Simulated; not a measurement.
# 96-atom supercell of baddeleyite ZrO2 with displaced atoms

Aim: forces and frontier levels of a cell whose atoms are off their sites, by PBEsol and PBE0.

All numbers are computed with an electronic-structure code (PAW, plane waves).

### Step 1. Starting point

96 atoms (32 Zr, 64 O); a = 10.256 Å, b = 10.423 Å, c = 10.590 Å, α = 90.00°, β = 99.60°, γ = 90.00°. All atoms were shaken off their sites by about 0.06 Å along each axis.

Plan of the steps: (2) PBEsol single point at the single k point (¼, ¼, ¼), on 7 threads of Arm Neoverse-V2; (3) PBE0 single point at the single k point (¼, ¼, ¼), on 7 threads of Arm Neoverse-V2.

### Step 2. PBEsol on the given atoms

Contents of in.yaml:

```yaml
crystal:
  lattice:
    - [10.255742, 0.000000, -0.028130]
    - [0.000000, 10.423249, 0.000000]
    - [-1.737583, 0.000000, 10.446387]
  atoms:
    - { symbol: Zr, position: [0.139530, 0.026987, 0.105530] }
    - { symbol: Zr, position: [0.145705, 0.020439, 0.604841] }
    - { symbol: Zr, position: [0.133007, 0.518551, 0.103061] }
    - { symbol: Zr, position: [0.136317, 0.520742, 0.606046] }
    - { symbol: Zr, position: [0.629985, 0.023218, 0.089258] }
    - { symbol: Zr, position: [0.636075, 0.023736, 0.604448] }
    - { symbol: Zr, position: [0.644403, 0.516053, 0.106440] }
    - { symbol: Zr, position: [0.642249, 0.527129, 0.610436] }
    - { symbol: Zr, position: [0.357148, 0.272701, 0.159954] }
    - { symbol: Zr, position: [0.361549, 0.274806, 0.649894] }
    - { symbol: Zr, position: [0.366079, 0.777031, 0.143916] }
    - { symbol: Zr, position: [0.367451, 0.775721, 0.658097] }
    - { symbol: Zr, position: [0.862545, 0.264466, 0.152129] }
    - { symbol: Zr, position: [0.855817, 0.261598, 0.640016] }
    - { symbol: Zr, position: [0.853230, 0.768588, 0.135095] }
    - { symbol: Zr, position: [0.857512, 0.761806, 0.649832] }
    - { symbol: Zr, position: [0.361598, 0.479142, 0.393134] }
    - { symbol: Zr, position: [0.359612, 0.475248, 0.892623] }
    - { symbol: Zr, position: [0.362797, 0.979832, 0.390302] }
    - { symbol: Zr, position: [0.364862, 0.987038, 0.894998] }
    - { symbol: Zr, position: [0.855360, 0.480916, 0.404578] }
    - { symbol: Zr, position: [0.867112, 0.481571, 0.896549] }
    - { symbol: Zr, position: [0.856331, 0.975768, 0.391462] }
    - { symbol: Zr, position: [0.870881, 0.983873, 0.896600] }
    - { symbol: Zr, position: [0.140009, 0.220796, 0.345185] }
    - { symbol: Zr, position: [0.140918, 0.228336, 0.866837] }
    - { symbol: Zr, position: [0.139954, 0.727160, 0.359821] }
    - { symbol: Zr, position: [0.142390, 0.726550, 0.854765] }
    - { symbol: Zr, position: [0.628154, 0.238571, 0.354699] }
    - { symbol: Zr, position: [0.641859, 0.226403, 0.852365] }
    - { symbol: Zr, position: [0.634418, 0.721473, 0.356771] }
    - { symbol: Zr, position: [0.638923, 0.743935, 0.864309] }
    - { symbol: O, position: [0.043246, 0.169154, 0.164612] }
    - { symbol: O, position: [0.022867, 0.165775, 0.668961] }
    - { symbol: O, position: [0.035999, 0.673328, 0.172018] }
    - { symbol: O, position: [0.031115, 0.675461, 0.653161] }
    - { symbol: O, position: [0.534561, 0.167907, 0.167638] }
    - { symbol: O, position: [0.535261, 0.165520, 0.674963] }
    - { symbol: O, position: [0.529922, 0.661765, 0.174617] }
    - { symbol: O, position: [0.536560, 0.665540, 0.673783] }
    - { symbol: O, position: [0.461878, 0.427173, 0.083095] }
    - { symbol: O, position: [0.463791, 0.419548, 0.574704] }
    - { symbol: O, position: [0.472526, 0.920535, 0.070895] }
    - { symbol: O, position: [0.464653, 0.914974, 0.568320] }
    - { symbol: O, position: [0.958524, 0.415396, 0.084482] }
    - { symbol: O, position: [0.972990, 0.423729, 0.581033] }
    - { symbol: O, position: [0.957654, 0.906357, 0.078130] }
    - { symbol: O, position: [0.962471, 0.926176, 0.576034] }
    - { symbol: O, position: [0.457949, 0.330341, 0.331902] }
    - { symbol: O, position: [0.461760, 0.339588, 0.827716] }
    - { symbol: O, position: [0.461269, 0.835471, 0.319008] }
    - { symbol: O, position: [0.460963, 0.834172, 0.825763] }
    - { symbol: O, position: [0.967507, 0.324529, 0.328495] }
    - { symbol: O, position: [0.963235, 0.331681, 0.831547] }
    - { symbol: O, position: [0.969091, 0.831890, 0.338326] }
    - { symbol: O, position: [0.958716, 0.832813, 0.824631] }
    - { symbol: O, position: [0.044812, 0.075842, 0.430530] }
    - { symbol: O, position: [0.036688, 0.085344, 0.914017] }
    - { symbol: O, position: [0.022319, 0.584764, 0.426686] }
    - { symbol: O, position: [0.033777, 0.585946, 0.920880] }
    - { symbol: O, position: [0.538373, 0.070600, 0.429899] }
    - { symbol: O, position: [0.530405, 0.081472, 0.916057] }
    - { symbol: O, position: [0.536735, 0.577149, 0.422748] }
    - { symbol: O, position: [0.530523, 0.584880, 0.918612] }
    - { symbol: O, position: [0.226658, 0.377674, 0.238816] }
    - { symbol: O, position: [0.220560, 0.381500, 0.751702] }
    - { symbol: O, position: [0.223811, 0.879169, 0.234579] }
    - { symbol: O, position: [0.227177, 0.873989, 0.747367] }
    - { symbol: O, position: [0.726494, 0.379513, 0.228721] }
    - { symbol: O, position: [0.722733, 0.381886, 0.733921] }
    - { symbol: O, position: [0.729466, 0.876266, 0.242247] }
    - { symbol: O, position: [0.734297, 0.867510, 0.744117] }
    - { symbol: O, position: [0.270615, 0.133446, 0.023537] }
    - { symbol: O, position: [0.279951, 0.126039, 0.522698] }
    - { symbol: O, position: [0.279757, 0.624607, 0.003638] }
    - { symbol: O, position: [0.281066, 0.626337, 0.510039] }
    - { symbol: O, position: [0.776370, 0.123652, 0.012285] }
    - { symbol: O, position: [0.778241, 0.129533, 0.519996] }
    - { symbol: O, position: [0.764670, 0.625937, 0.009840] }
    - { symbol: O, position: [0.771988, 0.629566, 0.500587] }
    - { symbol: O, position: [0.283269, 0.121730, 0.261384] }
    - { symbol: O, position: [0.284553, 0.124020, 0.765570] }
    - { symbol: O, position: [0.266112, 0.614291, 0.255997] }
    - { symbol: O, position: [0.273507, 0.614401, 0.772632] }
    - { symbol: O, position: [0.781258, 0.112490, 0.259140] }
    - { symbol: O, position: [0.773117, 0.120134, 0.757306] }
    - { symbol: O, position: [0.770264, 0.618179, 0.253326] }
    - { symbol: O, position: [0.766727, 0.622466, 0.761288] }
    - { symbol: O, position: [0.213401, 0.381315, 0.488044] }
    - { symbol: O, position: [0.214575, 0.374213, 0.979503] }
    - { symbol: O, position: [0.212223, 0.871992, 0.486788] }
    - { symbol: O, position: [0.223980, 0.868900, 0.986103] }
    - { symbol: O, position: [0.725024, 0.371589, 0.492684] }
    - { symbol: O, position: [0.717818, 0.369218, 0.998321] }
    - { symbol: O, position: [0.716748, 0.866052, 0.486435] }
    - { symbol: O, position: [0.717442, 0.870989, 0.985227] }
  symmetry: { detect: false }
kpoints:
  mp_grid: { grid: [1, 1, 1], shift: [0.25, 0.25, 0.25] }
hamiltonian:
  xc: pbesol
scf:
  occupations: { method: fermi_dirac, width: 0.01 }
output:
  forces: true
  eigenvalues: true
  stress: true
  populations: true
  eigenstates: { kpoints: [[0.25, 0.25, 0.25]], e_range: [-6.0, 6.0], localisation: true }
```

Started as:

```bash
> dft run in.yaml --threads 7 --pin off --max-ram 13300MiB --runs-dir r --events-out ev --progress --plain
```

Only the run's report was kept, not its log:

| item | value |
| --- | --- |
| plane waves | 21833 |
| k points | 1 |
| bands | 480 |
| electrons | 768 |
| SCF iterations | 10 |
| free energy (eV) | -168176.3957 |
| E at zero smearing (eV) | -168176.3957 |
| Fermi energy (eV) | 12.519 |
| largest force (eV/Å) | 5.000 on atom 32 |
| pressure (GPa) | 3.12 |

Run time: 70 s. Hardware: 7 threads of Arm Neoverse-V2, shared host; peak memory 4.1 GiB.

At the single k point (¼, ¼, ¼) the filled levels end at 11.066 eV and the empty ones begin at 13.972 eV, a spacing of 2.91 eV.

The states next to the gap (eigenstates.tsv), from the top filled level:

| level (eV) | spin | filling | atoms sharing it | main element | its share | largest atom |
| --- | --- | --- | --- | --- | --- | --- |
| -0.41 | both | 2.00 | 11.7 | O | 0.94 | O55 (0.22) |
| -0.31 | both | 2.00 | 6.3 | O | 0.95 | O64 (0.37) |
| 0.00 | both | 2.00 | 3.8 | O | 0.95 | O48 (0.48) |
| 2.91 | both | 0.00 | 15.2 | Zr | 0.63 | Zr29 (0.21) |
| 3.03 | both | 0.00 | 27.8 | Zr | 0.63 | – |
| 3.13 | both | 0.00 | 28.3 | Zr | 0.63 | Zr29 (0.11) |
| 3.20 | both | 0.00 | 18.4 | Zr | 0.64 | Zr29 (0.17) |
| 3.27 | both | 0.00 | 22.8 | Zr | 0.64 | Zr29 (0.17) |

Forces on the displaced atoms, rms: Zr 2.87, O 1.73 eV/Å; the largest is 5.00 eV/Å.

### Step 3. PBE0 on the same atoms

Edit in.yaml of step 2 so:

```diff
@@ -106,3 +106,3 @@
 hamiltonian:
-  xc: pbesol
+  xc: pbe0
 scf:
@@ -112,3 +112,2 @@
   eigenvalues: true
-  stress: true
   populations: true
```

Started as:

```bash
> dft run in.yaml --threads 7 --pin off --max-ram 13300MiB --runs-dir r --events-out ev --progress --plain
```

From the report of the run (the log itself wasn't saved):

| item | value |
| --- | --- |
| plane waves | 21833 |
| k points | 1 |
| bands | 480 |
| electrons | 768 |
| SCF iterations | 22 |
| outer exchange loops | 3 |
| free energy (eV) | -170426.0266 |
| E at zero smearing (eV) | -170426.0266 |
| Fermi energy (eV) | 12.465 |
| largest force (eV/Å) | 5.314 on atom 32 |

Wall time 23 min (7 threads of Arm Neoverse-V2, shared host); peak memory 10 GiB.

At the single k point (¼, ¼, ¼) the filled levels end at 9.899 eV and the empty ones begin at 15.032 eV, a spacing of 5.13 eV.

Frontier states and how far they spread:

| level (eV) | spin | filling | atoms sharing it | main element | its share | largest atom |
| --- | --- | --- | --- | --- | --- | --- |
| -0.36 | both | 2.00 | 5.6 | O | 0.96 | O64 (0.40) |
| 0.00 | both | 2.00 | 3.5 | O | 0.96 | O48 (0.50) |
| 5.13 | both | 0.00 | 14.1 | Zr | 0.64 | Zr29 (0.22) |
| 5.28 | both | 0.00 | 26.1 | Zr | 0.64 | Zr29 (0.11) |
| 5.39 | both | 0.00 | 24.1 | Zr | 0.64 | Zr29 (0.14) |
| 5.45 | both | 0.00 | 17.5 | Zr | 0.65 | Zr29 (0.17) |
| 5.53 | both | 0.00 | 23.0 | Zr | 0.65 | Zr29 (0.17) |
| 5.59 | both | 0.00 | 28.7 | Zr | 0.65 | – |

Root-mean-square force by element: Zr 3.07, O 1.83 eV/Å; the largest is 5.31 eV/Å.

Against PBEsol, the force components have a slope of 1.065 and differ by 0.123 eV/Å rms.

### Step 4. Results

```
 level                    time  top filled to lowest empty (eV)  pressure (GPa)  force change (eV/Å rms)
PBEsol    70 s (7 CPU threads)                             2.91            3.12                        0
  PBE0  23 min (7 CPU threads)                             5.13               -                    0.123
```

**What this shows.** At the same k points, PBEsol gives a spacing 2.23 eV smaller than the 5.13 eV of PBE0. The PBE0 single point took about 20 times as long as the PBEsol one on the same kind of device. PBE0 forces are 6 % stiffer than those of PBEsol by the slope, and differ by 0.12 eV/Å rms. With one k point the spacing samples only the states that fold onto it, so it can exceed the gap over the zone.
